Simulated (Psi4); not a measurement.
**wB97X/def2-SVP run of TiH4O4 (SMILES O[Ti](O)(O)O)**

What is the vertical ionisation energy of TiH4O4 at wB97X/def2-SVP? 

The calculation is run with Psi4 1.11.

### 1 Starting point

The species is TiH4O4 (9 atoms), meant as a singlet with charge 0. SMILES: `O[Ti](O)(O)O`. The shape is that of a PBE0-D4/def2-TZVP optimisation. This is one conformer, not always the lowest.

Bond lengths: O1–Ti2 1.801 Å, Ti2–O3 1.801 Å, Ti2–O4 1.801 Å, Ti2–O5 1.801 Å, O1–H6 0.958 Å, O3–H7 0.958 Å, O4–H8 0.958 Å, O5–H9 0.958 Å. Angles: O1–Ti2–O3 108.5°, O1–Ti2–O4 109.9°, O1–Ti2–O5 110.0°, O3–Ti2–O4 110.0°, O3–Ti2–O5 109.9°, O4–Ti2–O5 108.5°, Ti2–O1–H6 129.5°, Ti2–O3–H7 129.5°, Ti2–O4–H8 129.5°, Ti2–O5–H9 129.6°.

### 2 Energy and gradient at wB97X/def2-SVP

calc.py

```python
import psi4

psi4.set_memory(2200000000)
psi4.set_num_threads(1)
psi4.core.set_output_file('run.log', False)

mol = psi4.geometry("""
0 1
O     -0.125250     1.268390    -1.272730
Ti     0.000070     0.000090    -0.000050
O      1.651710    -0.715310    -0.066120
O     -1.235630    -1.279200    -0.283830
O     -0.290490     0.726280     1.622320
H     -0.813470     1.413950    -1.922910
H      2.270980    -0.885970     0.644480
H     -1.123140    -2.176250    -0.600550
H     -0.334770     1.648010     1.879390
symmetry c1
""")

psi4.set_options({
    'basis': 'def2-SVP',
    'reference': 'rks',
    'puream': True,
    'e_convergence': 1e-09,
    'd_convergence': 1e-08,
    'scf_type': 'pk',
    'dft_radial_points': 99,
    'dft_spherical_points': 590,
})

E, wfn = psi4.gradient("wb97x", return_wfn=True)
psi4.oeprop(wfn, "LOWDIN_CHARGES", "DIPOLE", "MAYER_INDICES", title="WB97X")
print('gradient / Eh bohr^-1')
print(E.np.round(6))
print(f'energy = {wfn.energy():.10f} Eh')
for k, v in sorted(psi4.core.scalar_variables().items()):
    print(f'{k:45s} {v:18.10f}')
```

Run with:

```console
python calc.py
```

run.log:

```text
[...]
  Running in c1 symmetry.
[...]
  Nuclear repulsion =  327.335093136810826
[...]
  Multiplicity = 1
[...]
  Nalpha       = 29
  Nbeta        = 29
[...]
    Number of basis functions: 107
[...]
   @RKS iter   1: -1151.75951956511153   -1.20796e+00   1.29054e-02 ADIIS/DIIS
[...]
   @RKS iter  14: -1152.55226342204332   -9.32232e-12   2.11336e-09 DIIS
[...]
    Orbital Energies [Eh]
    ---------------------
    Doubly Occupied:
       1A   -178.869292     2A    -20.058843     3A    -19.189761
       4A    -19.189725     5A    -19.189706     6A    -19.189700
       7A    -16.777955     8A    -16.777437     9A    -16.777437
      10A     -2.550915    11A     -1.663429    12A     -1.661718
      13A     -1.661713    14A     -1.073915    15A     -1.062284
      16A     -1.061916    17A     -1.061907    18A     -0.589539
      19A     -0.589240    20A     -0.589222    21A     -0.585135
      22A     -0.467669    23A     -0.459072    24A     -0.450356
      25A     -0.438865    26A     -0.438860    27A     -0.407798
      28A     -0.407202    29A     -0.407188
[...]
  @RKS Final Energy: -1152.55226342204332
   => Energetics <=
    Nuclear Repulsion Energy =            327.3350931368108263
    One-Electron Energy =               -2233.1465953723227358
    Two-Electron Energy =                 811.4198529177028831
    DFT Exchange-Correlation Energy =     -58.1606141042344120
    Empirical Dispersion Energy =           0.0000000000000000
    VV10 Nonlocal Energy =                  0.0000000000000000
    Total Energy =                      -1152.5522634220433247
[...]
  -Total Gradient:
     Atom            X                  Y                   Z
    ------   -----------------  -----------------  -----------------
       1       -0.002734784299     0.006938636273    -0.008431724742
       2       -0.000000731383     0.000004689346     0.000012586176
       3        0.010285951182    -0.004205864749     0.001808289579
       4       -0.005984050193    -0.009169662882    -0.002429147648
       5       -0.001567577757     0.006442118601     0.009042277906
       6        0.002223072633    -0.000567081622     0.002080914133
       7       -0.002022734853     0.000641831423    -0.002258839344
       8       -0.000281716851     0.002835156417     0.001066862039
       9        0.000082596644    -0.002918816155    -0.000890678940
[...]
 Multipole Moments:
 ------------------------------------------------------------------------------------
     Multipole            Electronic (a.u.)      Nuclear  (a.u.)        Total (a.u.)
 ------------------------------------------------------------------------------------
 L = 1.  Multiply by 2.5417464519 to convert [e a0] to [Debye]
 Dipole X            :          0.0000894           -0.0006373           -0.0005479
 Dipole Y            :          0.0005637           -0.0005809           -0.0000172
 Dipole Z            :          0.0000567            0.0005717            0.0006284
 Magnitude           :                                                    0.0008339
[...]
```

Standard output:

```text
gradient / Eh bohr^-1
[[-2.7350e-03  6.9390e-03 -8.4320e-03]
 [-1.0000e-06  5.0000e-06  1.3000e-05]
 [ 1.0286e-02 -4.2060e-03  1.8080e-03]
 [-5.9840e-03 -9.1700e-03 -2.4290e-03]
 [-1.5680e-03  6.4420e-03  9.0420e-03]
 [ 2.2230e-03 -5.6700e-04  2.0810e-03]
 [-2.0230e-03  6.4200e-04 -2.2590e-03]
 [-2.8200e-04  2.8350e-03  1.0670e-03]
 [ 8.3000e-05 -2.9190e-03 -8.9100e-04]]
energy = -1152.5522634220 Eh
CURRENT ENERGY                                  -1152.5522634220
CURRENT REFERENCE ENERGY                        -1152.5522634220
DD SOLVATION ENERGY                                 0.0000000000
DFT FUNCTIONAL TOTAL ENERGY                     -1152.5522634220
DFT TOTAL ENERGY                                -1152.5522634220
DFT VV10 ENERGY                                     0.0000000000
DFT XC ENERGY                                     -58.1606141042
GRID ELECTRONS ALPHA                               29.0000014792
GRID ELECTRONS BETA                                29.0000014792
GRID ELECTRONS TOTAL                               58.0000029584
NUCLEAR REPULSION ENERGY                          327.3350931368
ONE-ELECTRON ENERGY                             -2233.1465953723
PCM POLARIZATION ENERGY                             0.0000000000
PE ENERGY                                           0.0000000000
SCF ITERATION ENERGY                            -1152.5522634220
SCF ITERATIONS                                     14.0000000000
SCF TOTAL ENERGY                                -1152.5522634220
TWO-ELECTRON ENERGY                               811.4198529177
XC GRID RADIAL POINTS                              99.0000000000
XC GRID SPHERICAL POINTS                          590.0000000000
XC GRID TOTAL POINTS                           503962.0000000000
```

Wall time 81 s (1 thread of AMD EPYC 7R43 (Zen 3), shared host); peak memory 1.1 GiB.

### 3 The doublet cation, same level

calc.inp

```
memory 2.2 GB

molecule mol {
  1 2
  O
  Ti 1 R2
  O 2 R3 1 A3
  O 2 R4 1 A4 3 D4
  O 2 R5 1 A5 3 D5
  H 1 R6 2 A6 5 D6
  H 3 R7 2 A7 5 D7
  H 4 R8 2 A8 5 D8
  H 5 R9 2 A9 1 D9

  R2 = 1.801112
  R3 = 1.801132
  A3 = 108.51658
  R4 = 1.80113
  A4 = 109.94322
  D4 = -120.28766
  R5 = 1.801072
  A5 = 109.95917
  D5 = 120.28951
  R6 = 0.957898
  A6 = 129.53955
  D6 = -107.41344
  R7 = 0.9579
  A7 = 129.52252
  D7 = 12.02865
  R8 = 0.957948
  A8 = 129.54218
  D8 = -132.29936
  R9 = 0.957931
  A9 = 129.57975
  D9 = -11.98708
  symmetry c1
  no_reorient
  no_com
}

set {
  basis def2-SVP
  reference uks
  puream true
  e_convergence 1e-09
  d_convergence 1e-08
  scf_type pk
  dft_radial_points 99
  dft_spherical_points 590
  maxiter 100
}

result, w = gradient('wb97x', return_wfn=True)
```

Run with:

```console
psi4 calc.inp calc.out -n 1
```

calc.out, shortened:

```text
[...]
  Running in c1 symmetry.
[...]
  Nuclear repulsion =  327.335103363792427
[...]
  Multiplicity = 2
[...]
  Nalpha       = 29
  Nbeta        = 28
[...]
    Number of basis functions: 107
[...]
   @UKS iter   1: -1151.49843096683321   -9.48151e-01   1.10278e-02 DIIS/ADIIS
[...]
   @UKS iter  40: -1152.14152264828476   -6.84395e-11   9.76293e-09 DIIS
[...]
   @S^2 Observed:                8.008174030E-01
[...]
  @UKS Final Energy: -1152.14152264828476
   => Energetics <=
    Nuclear Repulsion Energy =            327.3351033637924274
    One-Electron Energy =               -2218.8530450354728600
    Two-Electron Energy =                 797.3269038659378793
    DFT Exchange-Correlation Energy =     -57.9504848425421457
    Empirical Dispersion Energy =           0.0000000000000000
    VV10 Nonlocal Energy =                  0.0000000000000000
    Total Energy =                      -1152.1415226482849903
[...]
 Multipole Moments:
 ------------------------------------------------------------------------------------
     Multipole            Electronic (a.u.)      Nuclear  (a.u.)        Total (a.u.)
 ------------------------------------------------------------------------------------
 L = 1.  Multiply by 2.5417464519 to convert [e a0] to [Debye]
 Dipole X            :          0.0003711           -0.0002321            0.0001390
 Dipole Y            :         -0.8507146            0.0006527           -0.8500619
 Dipole Z            :         -0.6124473            0.0007683           -0.6116790
 Magnitude           :                                                    1.0472614
[...]
  -Total Gradient:
     Atom            X                  Y                   Z
    ------   -----------------  -----------------  -----------------
       1       -0.012589015055     0.002559426669     0.005397388884
       2       -0.000014806940    -0.061787161215    -0.044439166527
       3        0.012599866954     0.005950964507     0.000712833967
       4       -0.038846052602     0.020904573801     0.016986576073
       5        0.038855980200     0.022765603119     0.014418726796
       6        0.013193954364    -0.004014923270     0.020230215447
       7       -0.013198461809     0.017902955252    -0.010241906755
       8        0.011850883021    -0.000310310702    -0.004503414601
       9       -0.011851527777    -0.004379783191     0.001144139917
[...]
```

Run time: 2.5 min. Hardware: 1 thread of AMD EPYC 7R43 (Zen 3), shared host; peak memory 1.2 GiB.

### 4 Outcome

Level: wB97X/def2-SVP.

| quantity | value |
| --- | --- |
| singlet TiH4O4: total energy | -1152.55226 Eh |
| singlet TiH4O4: dipole moment | 0.00 D |
| singlet TiH4O4: HOMO energy | -11.08 eV |
| singlet TiH4O4: LUMO energy | 1.36 eV |
| singlet TiH4O4: HOMO–LUMO gap | 12.44 eV |
| singlet TiH4O4: largest force on an atom | 0.579 eV/Å |
| doublet cation: total energy | -1152.14152 Eh |
| doublet cation: HOMO energy (highest over α and β) | -16.60 eV |
| doublet cation: LUMO energy (lowest over α and β) | -11.25 eV |
| doublet cation: ⟨S²⟩ | 0.801 |
| doublet cation: largest force on an atom | 3.914 eV/Å |
| vertical ionisation energy (to the doublet cation) | 11.177 eV |

What this shows: The vertical ionisation energy comes to 11.18 eV (258 kcal/mol). The largest force (singlet TiH4O4) is 0.58 eV/Å: the shape isn't a stationary point for this species at this level. −ε(HOMO) before ionisation, 11.08 eV, is 0.10 eV below this ionisation energy.
